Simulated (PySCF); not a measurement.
# CuH2ClO (SMILES [OH2+][Cu-][Cl]): MP2/cc-pVDZ (max memory mb 1860)

Aim: the vertical ionisation energy of CuH2ClO at MP2/cc-pVDZ (max memory mb 1860), from 2 runs. 

The calculation is run with PySCF 2.14.0.

## 1. The molecule

CuH2ClO has 5 atoms, charge 0, and is taken as a singlet. SMILES: `[OH2+][Cu-][Cl]`. Geometry: relaxed at PBE0-D4/def2-TZVP. This is one conformer, not always the lowest.

Bond lengths: O1–Cu2 1.957 Å, Cu2–Cl3 2.072 Å, O1–H4 0.962 Å, O1–H5 0.962 Å. Angles: O1–Cu2–Cl3 179.4°, Cu2–O1–H4 115.2°, Cu2–O1–H5 115.2°, H4–O1–H5 107.1°.

## 2. The energy at MP2/cc-pVDZ (max memory mb 1860)

Input file input.py:

```python
from pyscf import gto, scf, mp

molecule = gto.Mole()
molecule.atom = '''
O     -1.230779     1.354745    -0.674632
Cu     1.348509    -0.800866     0.865684
Cl     4.064045    -3.116536     2.475352
H     -2.948351     0.924265    -0.259648
H     -1.138938     1.499120    -2.485179
'''
molecule.max_memory = 1860
molecule.verbose = 4
molecule.unit = 'bohr'
molecule.basis = 'cc-pvdz'
molecule.build()

calc0 = scf.RHF(molecule)
calc0.conv_tol = 1e-10
calc0.kernel()
if not calc0.converged:
    calc0 = calc0.newton().run(calc0.mo_coeff, calc0.mo_occ)

pt = mp.MP2(calc0, frozen=11).run()
e_final = pt.e_tot
print('E = %.10f Eh' % e_final)
```

On the command line:

```console
OMP_NUM_THREADS=1 python input.py
```

The log of the run:

```text
PySCF version 2.14.0

[INPUT] num. atoms = 5
[INPUT] num. electrons = 56
[INPUT] charge = 0
[INPUT] spin (= nelec alpha-beta = 2S) = 0
[INPUT] symmetry False subgroup None
[INPUT] Mole.unit = bohr
[INPUT] Symbol           X                Y                Z      unit          X                Y                Z       unit  Magmom
[INPUT]  1 O     -0.651300198479   0.716900180608  -0.356999880157 AA   -1.230779000000   1.354745000000  -0.674632000000 Bohr   0.0
[INPUT]  2 Cu     0.713600231521  -0.423800036201   0.458100244658 AA    1.348509000000  -0.800866000000   0.865684000000 Bohr   0.0
[INPUT]  3 Cl     2.150599998153  -1.649199828212   1.309899867405 AA    4.064045000000  -3.116536000000   2.475352000000 Bohr   0.0
[INPUT]  4 H     -1.560200158993   0.489099974851  -0.137399804461 AA   -2.948351000000   0.924265000000  -0.259648000000 Bohr   0.0
[INPUT]  5 H     -0.602700034251   0.793300140434  -1.315100091857 AA   -1.138938000000   1.499120000000  -2.485179000000 Bohr   0.0

nuclear repulsion = 231.82576655669
number of shells = 23
number of NR pGTOs = 203
number of NR cGTOs = 85
basis = cc-pvdz
ecp = {}

******** <class 'pyscf.scf.hf.RHF'> ********
method = RHF
initial guess = minao
damping factor = 0
level_shift factor = 0
DIIS = <class 'pyscf.scf.diis.CDIIS'>
diis_start_cycle = 1
diis_space = 8
diis_damp = 0
SCF conv_tol = 1e-10
SCF conv_tol_grad = None
SCF max_cycles = 50
direct_scf = True
direct_scf_tol = 1e-13
Set gradient conv threshold to 1e-05
Initial guess from minao.
init E= -2174.17309113959
  HOMO = -0.327576200209154  LUMO = -0.00808644263999092  gap/eV = 8.69376
cycle= 1 E= -2174.47804440807  delta_E= -0.305  |g|= 0.929  |ddm|= 1.75
  HOMO = -0.308921814557661  LUMO = 0.0290380954302938  gap/eV = 9.19636
cycle= 2 E= -2174.48259121895  delta_E= -0.00455  |g|= 1.11  |ddm|= 1.01
  HOMO = -0.336633738271033  LUMO = 0.0380187230370339  gap/eV = 10.19481
cycle= 3 E= -2174.58356737294  delta_E= -0.101  |g|= 0.0895  |ddm|= 0.565
  HOMO = -0.362375024053252  LUMO = 0.0416821621095229  gap/eV = 10.99496
cycle= 4 E= -2174.58525623389  delta_E= -0.00169  |g|= 0.0292  |ddm|= 0.0805
  HOMO = -0.361929826526422  LUMO = 0.0440695835803764  gap/eV = 11.04781
cycle= 5 E= -2174.58574135871  delta_E= -0.000485  |g|= 0.0169  |ddm|= 0.0476
  HOMO = -0.361557983739235  LUMO = 0.044106856271374  gap/eV = 11.03870
cycle= 6 E= -2174.58588727245  delta_E= -0.000146  |g|= 0.00751  |ddm|= 0.0284
  HOMO = -0.362921110235353  LUMO = 0.0443648255701108  gap/eV = 11.08281
cycle= 7 E= -2174.5859334704  delta_E= -4.62e-05  |g|= 0.00268  |ddm|= 0.0196
  HOMO = -0.362789959651845  LUMO = 0.0443822192528094  gap/eV = 11.07972
cycle= 8 E= -2174.58594003975  delta_E= -6.57e-06  |g|= 0.000741  |ddm|= 0.0079
  HOMO = -0.362893965109887  LUMO = 0.0444058454516778  gap/eV = 11.08319
cycle= 9 E= -2174.58594063228  delta_E= -5.93e-07  |g|= 0.000164  |ddm|= 0.00249
  HOMO = -0.362887352383271  LUMO = 0.0444110504473736  gap/eV = 11.08315
cycle= 10 E= -2174.58594065663  delta_E= -2.43e-08  |g|= 3.58e-05  |ddm|= 0.000522
  HOMO = -0.362887166426699  LUMO = 0.0444092029394554  gap/eV = 11.08310
cycle= 11 E= -2174.58594065759  delta_E= -9.59e-10  |g|= 1.01e-05  |ddm|= 9.18e-05
  HOMO = -0.362886340204933  LUMO = 0.0444092234877278  gap/eV = 11.08308
cycle= 12 E= -2174.58594065765  delta_E= -6.32e-11  |g|= 4.27e-06  |ddm|= 2.11e-05
  HOMO = -0.362886431255742  LUMO = 0.0444091481815247  gap/eV = 11.08308
Extra cycle  E= -2174.58594065765  delta_E= -3.64e-12  |g|= 4.5e-06  |ddm|= 6.42e-06
converged SCF energy = -2174.58594065765

******** <class 'pyscf.mp.mp2.RMP2'> ********
nocc = 17, nmo = 74
frozen orbitals 11
E(RMP2) = -2175.61951399647  E_corr = -1.03357333881437
E(SCS-RMP2) = -2175.52802387604  E_corr = -0.942083218382181
E_corr(same-spin) = -0.344082447917375
E_corr(oppo-spin) = -0.689490890896991
E = -2175.6195139965 Eh
```

It took 2.7 s on 1 thread of Arm Neoverse V2, shared host; peak memory 0.2 GiB.

## 3. The doublet cation, same level

Input file run.py:

```python
from pyscf import gto, scf, mp

mol = gto.M(
    atom='''
O     -1.230779     1.354745    -0.674632
Cu     1.348509    -0.800866     0.865684
Cl     4.064045    -3.116536     2.475352
H     -2.948351     0.924265    -0.259648
H     -1.138938     1.499120    -2.485179
''',
    max_memory=1860,
    verbose=4,
    unit='bohr',
    charge=1,
    basis='cc-pvdz',
    spin=1,
)

mf = scf.UHF(mol)
mf.conv_tol = 1e-10
mf.kernel()
if not mf.converged:
    mf = mf.newton().run(mf.mo_coeff, mf.mo_occ)

pt = mp.MP2(mf, frozen=11).run()
etot = pt.e_tot
print('Final energy', etot)
```

On the command line:

```console
OMP_NUM_THREADS=1 python run.py
```

The log of the run:

```text
PySCF version 2.14.0

[INPUT] num. atoms = 5
[INPUT] num. electrons = 55
[INPUT] charge = 1
[INPUT] spin (= nelec alpha-beta = 2S) = 1
[INPUT] symmetry False subgroup None
[INPUT] Mole.unit = bohr
[INPUT] Symbol           X                Y                Z      unit          X                Y                Z       unit  Magmom
[INPUT]  1 O     -0.651300198479   0.716900180608  -0.356999880157 AA   -1.230779000000   1.354745000000  -0.674632000000 Bohr   0.0
[INPUT]  2 Cu     0.713600231521  -0.423800036201   0.458100244658 AA    1.348509000000  -0.800866000000   0.865684000000 Bohr   0.0
[INPUT]  3 Cl     2.150599998153  -1.649199828212   1.309899867405 AA    4.064045000000  -3.116536000000   2.475352000000 Bohr   0.0
[INPUT]  4 H     -1.560200158993   0.489099974851  -0.137399804461 AA   -2.948351000000   0.924265000000  -0.259648000000 Bohr   0.0
[INPUT]  5 H     -0.602700034251   0.793300140434  -1.315100091857 AA   -1.138938000000   1.499120000000  -2.485179000000 Bohr   0.0

nuclear repulsion = 231.82576655669
number of shells = 23
number of NR pGTOs = 203
number of NR cGTOs = 85
basis = cc-pvdz
ecp = {}

******** <class 'pyscf.scf.uhf.UHF'> ********
method = UHF
initial guess = minao
damping factor = 0
level_shift factor = 0
DIIS = <class 'pyscf.scf.diis.CDIIS'>
diis_start_cycle = 1
diis_space = 8
diis_damp = 0
SCF conv_tol = 1e-10
SCF conv_tol_grad = None
SCF max_cycles = 50
direct_scf = True
direct_scf_tol = 1e-13
number electrons alpha = 28  beta = 27
Set gradient conv threshold to 1e-05
init E= -2174.17309113959
[... the frontier-level lines of each cycle are left out ...]

cycle= 1 E= -2173.9346012797  delta_E= 0.238  |g|=  1.3  |ddm|= 1.48
cycle= 2 E= -2173.74362453468  delta_E= 0.191  |g|= 1.77  |ddm|= 1.46
cycle= 3 E= -2174.29759557264  delta_E= -0.554  |g|= 0.0987  |ddm|= 0.912
cycle= 4 E= -2174.31481423123  delta_E= -0.0172  |g|= 0.0895  |ddm|= 0.169
cycle= 5 E= -2174.32631660475  delta_E= -0.0115  |g|= 0.0591  |ddm|= 0.134
cycle= 6 E= -2174.33284713983  delta_E= -0.00653  |g|= 0.0238  |ddm|= 0.122
cycle= 7 E= -2174.33442348794  delta_E= -0.00158  |g|= 0.00913  |ddm|= 0.0718
cycle= 8 E= -2174.33457367871  delta_E= -0.00015  |g|= 0.00255  |ddm|= 0.027
cycle= 9 E= -2174.33458461883  delta_E= -1.09e-05  |g|= 0.0012  |ddm|= 0.00751
cycle= 10 E= -2174.33458793847  delta_E= -3.32e-06  |g|= 0.000773  |ddm|= 0.00397
cycle= 11 E= -2174.334589424  delta_E= -1.49e-06  |g|= 0.000539  |ddm|= 0.00252
cycle= 12 E= -2174.3345902675  delta_E= -8.43e-07  |g|= 0.000499  |ddm|= 0.00135
cycle= 13 E= -2174.33459133769  delta_E= -1.07e-06  |g|= 0.000476  |ddm|= 0.00166
cycle= 14 E= -2174.33459303586  delta_E= -1.7e-06  |g|= 0.000436  |ddm|= 0.00283
cycle= 15 E= -2174.33459715588  delta_E= -4.12e-06  |g|= 0.000333  |ddm|= 0.00851
cycle= 16 E= -2174.33460009441  delta_E= -2.94e-06  |g|= 0.000223  |ddm|= 0.00982
cycle= 17 E= -2174.33460074682  delta_E= -6.52e-07  |g|= 0.000192  |ddm|= 0.00367
cycle= 18 E= -2174.33460098204  delta_E= -2.35e-07  |g|= 0.000183  |ddm|= 0.00139
cycle= 19 E= -2174.3346011408  delta_E= -1.59e-07  |g|= 0.000176  |ddm|= 0.000739
cycle= 20 E= -2174.33460161503  delta_E= -4.74e-07  |g|= 0.000156  |ddm|= 0.00225
cycle= 21 E= -2174.33460260578  delta_E= -9.91e-07  |g|= 9.47e-05  |ddm|= 0.00639
cycle= 22 E= -2174.33460303835  delta_E= -4.33e-07  |g|= 3.97e-05  |ddm|= 0.00641
cycle= 23 E= -2174.33460305245  delta_E= -1.41e-08  |g|= 2.57e-05  |ddm|= 0.000859
cycle= 24 E= -2174.33460305833  delta_E= -5.88e-09  |g|= 1.2e-05  |ddm|= 0.000536
cycle= 25 E= -2174.33460305942  delta_E= -1.09e-09  |g|= 9.13e-06  |ddm|= 0.000131
cycle= 26 E= -2174.33460306038  delta_E= -9.54e-10  |g|= 6.11e-06  |ddm|= 0.000118
cycle= 27 E= -2174.33460306084  delta_E= -4.68e-10  |g|= 4.78e-06  |ddm|= 6.98e-05
cycle= 28 E= -2174.33460306118  delta_E= -3.32e-10  |g|= 3.8e-06  |ddm|= 5.83e-05
cycle= 29 E= -2174.33460306152  delta_E= -3.46e-10  |g|= 2.34e-06  |ddm|= 9.6e-05
cycle= 30 E= -2174.33460306166  delta_E= -1.38e-10  |g|= 1.02e-06  |ddm|= 8.58e-05
cycle= 31 E= -2174.33460306169  delta_E= -2.82e-11  |g|= 4.82e-07  |ddm|= 2.98e-05
Extra cycle  E= -2174.33460306169  delta_E= 2.27e-12  |g|= 4.25e-07  |ddm|= 6.85e-07
converged SCF energy = -2174.33460306169  <S^2> = 0.7558476  2S+1 = 2.0058391

******** <class 'pyscf.mp.ump2.UMP2'> ********
nocc = (np.int64(17), np.int64(16)), nmo = (74, 74)
frozen orbitals 11
E(UMP2) = -2175.21866227983  E_corr = -0.884059218144669
E(SCS-UMP2) = -2175.14839043148  E_corr = -0.813787369792792
E_corr(same-spin) = -0.285096567670167
E_corr(oppo-spin) = -0.598962650474502
Final energy -2175.2186622798304
```

Wall time 4.8 s (1 thread of Arm Neoverse V2, shared host); peak memory 0.21 GiB.

## 4. What came out

At MP2/cc-pVDZ (max memory mb 1860), 11 core orbitals frozen:

| quantity | value |
| --- | --- |
| singlet CuH2ClO: total energy | -2175.61951 Eh |
| singlet CuH2ClO: dipole moment (Hartree–Fock density) | 9.27 D |
| singlet CuH2ClO: HOMO energy (Hartree–Fock orbitals) | -9.87 eV |
| singlet CuH2ClO: LUMO energy (Hartree–Fock orbitals) | 1.21 eV |
| singlet CuH2ClO: HOMO–LUMO gap (Hartree–Fock orbitals) | 11.08 eV |
| singlet CuH2ClO: correlation energy (11 core orbitals frozen) | -1033.6 mEh |
| doublet cation: total energy | -2175.21866 Eh |
| doublet cation: HOMO energy (Hartree–Fock orbitals) (highest over α and β) | -16.53 eV |
| doublet cation: LUMO energy (Hartree–Fock orbitals) (lowest over α and β) | -5.38 eV |
| doublet cation: correlation energy (11 core orbitals frozen) | -884.1 mEh |
| doublet cation: ⟨S²⟩ of the reference determinant | 0.756 |
| vertical ionisation energy (to the doublet cation) | 10.908 eV |

The vertical ionisation energy comes to 10.91 eV (1052 kJ/mol). Mulliken charges (singlet CuH2ClO) of the mean-field density run from -0.49 on Cl3 to +0.35 on Cu2.
